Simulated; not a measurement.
# Sr3ZnIrO6: the cost of one run

Method: DFT PBE+U (U_eff = 2 eV on Ir 5d), scalar-relativistic, plane waves, PAW.

## Step 1: The structure to begin with

Symmetry: C2/c, No. 15, monoclinic system. The conventional cell has a = 9.330 Å, b = 9.614 Å, c = 6.879 Å, α = 90.00°, β = 91.93°, γ = 90.00°. Sr (site symmetry 1) has 8 O at 2.47 to 2.78 Å as nearest neighbours. Sr (site symmetry 2) has 8 O at 2.49 to 2.78 Å as nearest neighbours. Zn (site symmetry 2) has 6 O at 2.08 to 2.32 Å as nearest neighbours. Around Ir (site symmetry -1) lie 6 O at 2.01 to 2.08 Å. O (site symmetry 1) is surrounded by 1 Ir at 2.01 Å and 1 Zn at 2.32 Å and 4 Sr at 2.47 to 2.73 Å. Around O (site symmetry 1) lie 1 Zn at 2.08 Å and 1 Ir at 2.08 Å and 4 Sr at 2.51 to 2.78 Å. Around O (site symmetry 1) lie 1 Ir at 2.02 Å and 1 Zn at 2.30 Å and 4 Sr at 2.49 to 2.78 Å.

Cell or atoms stand a little off a more symmetric structure (R-3c at a tolerance of 0.3 Å), so results at this geometry aren't those of that ideal crystal.

Structure file:

```xyz
22
Lattice="4.7934 2.7831 3.7614 -4.9195 2.8403 3.8799 -0.0135 -5.5428 3.7614" Properties=species:S:1:pos:R:3 pbc="T T T"
Sr   -1.4377    2.8410    6.6814
Sr   -1.8235   -2.4868    6.6613
Sr    3.0197   -0.2085    6.6120
Sr    1.2981   -2.7605    4.7213
Sr    1.6840    2.5673    4.7414
Sr   -3.1593    0.2890    4.7906
Zn   -0.1321    0.0130    8.5520
Zn   -0.0075    0.0676    2.8507
Ir   -0.0698    0.0403    5.7013
Ir    0.0000    0.0000    0.0000
O    -3.3050    3.0006    5.0720
O    -0.9199   -4.2895    5.1595
O     4.1610    1.3239    5.0093
O     1.4688   -0.1180    4.3033
O    -0.7382    1.5186    4.5093
O    -1.0173   -1.2370    4.4534
O     3.1655   -2.9200    6.3307
O     0.7803    4.3701    6.2432
O    -4.3006   -1.2434    6.3934
O    -1.6083    0.1986    7.0994
O     0.8777    1.3176    6.9493
O     0.5986   -1.4380    6.8934
```

This cell comes from an earlier session at PBE+U (U_eff = 2 eV on Ir 5d): 14.016 Å³/atom at 0.00 GPa, on a 4×4×4 mesh.

## Step 2: Coarse mesh, to find the state of the open shells

input.yaml

```yaml
crystal:
  lattice:
    - [4.7934324642, 2.7831013924, 3.7613733916]
    - [-4.9194866909, 2.8402669653, 3.8799214144]
    - [-0.013520275, -5.5427849815, 3.7613733917]
  atoms:
    - { symbol: Sr, position: [0.6115862407, 0.8874686069, 0.2492811719] }
    - { symbol: Sr, position: [0.2507188281, 0.6125313931, 0.8884137593] }
    - { symbol: Sr, position: [0.8882711001, 0.25, 0.6117288999] }
    - { symbol: Sr, position: [0.3884137593, 0.1125313931, 0.7507188281] }
    - { symbol: Sr, position: [0.7492811719, 0.3874686069, 0.1115862407] }
    - { symbol: Sr, position: [0.1117288999, 0.75, 0.3882711001] }
    - { symbol: Zn, position: [0.7443058053, 0.75, 0.7556941947] }
    - { symbol: Zn, position: [0.2556941947, 0.25, 0.2443058053] }
    - { symbol: Ir, position: [0.5, 0.5, 0.5], spin: 1.0 }
    - { symbol: Ir, position: [0.0, 0.0, 0.0], spin: -1.0 }
    - { symbol: O, position: [0.2836842908, 0.9479999061, 0.0868729296] }
    - { symbol: O, position: [0.104189344, 0.28582817, 0.972667985] }
    - { symbol: O, position: [0.9571791935, 0.0860412299, 0.2858441033] }
    - { symbol: O, position: [0.527332015, 0.21417183, 0.395810656] }
    - { symbol: O, position: [0.4131270704, 0.5520000939, 0.2163157092] }
    - { symbol: O, position: [0.2141558967, 0.4139587701, 0.5428208065] }
    - { symbol: O, position: [0.7163157092, 0.0520000939, 0.9131270704] }
    - { symbol: O, position: [0.895810656, 0.71417183, 0.027332015] }
    - { symbol: O, position: [0.0428208065, 0.9139587701, 0.7141558967] }
    - { symbol: O, position: [0.472667985, 0.78582817, 0.604189344] }
    - { symbol: O, position: [0.7858441033, 0.5860412299, 0.4571791935] }
    - { symbol: O, position: [0.5868729296, 0.4479999061, 0.7836842908] }
basis:
  ecutwfc: 420
  ecutrho_ratio: 4
kpoints:
  mp_grid: { grid: [2, 2, 2] }
hamiltonian:
  xc: pbe
  hubbard: { sites: [{ species: Ir, l: d, u_eff: 2.0 }] }
scf:
  occupations: { method: gaussian, width: 0.05 }
output:
  forces: true
  stress: true
  eigenvalues: true
  populations: true
  hubbard: { sites: [{ species: Ir, l: d }] }
magnetization:
  spin_polarized: true
```

Run with:

```sh
$ dft run input.yaml --threads 8 --pin off --max-ram 22528MiB --backend cpu --events-out ev --progress --plain --runs-dir out
```

Q: Estimate wall time and peak memory on 8 threads of Arm Neoverse V2, shared host.

About 11 s, with a peak of 1.7 GiB.
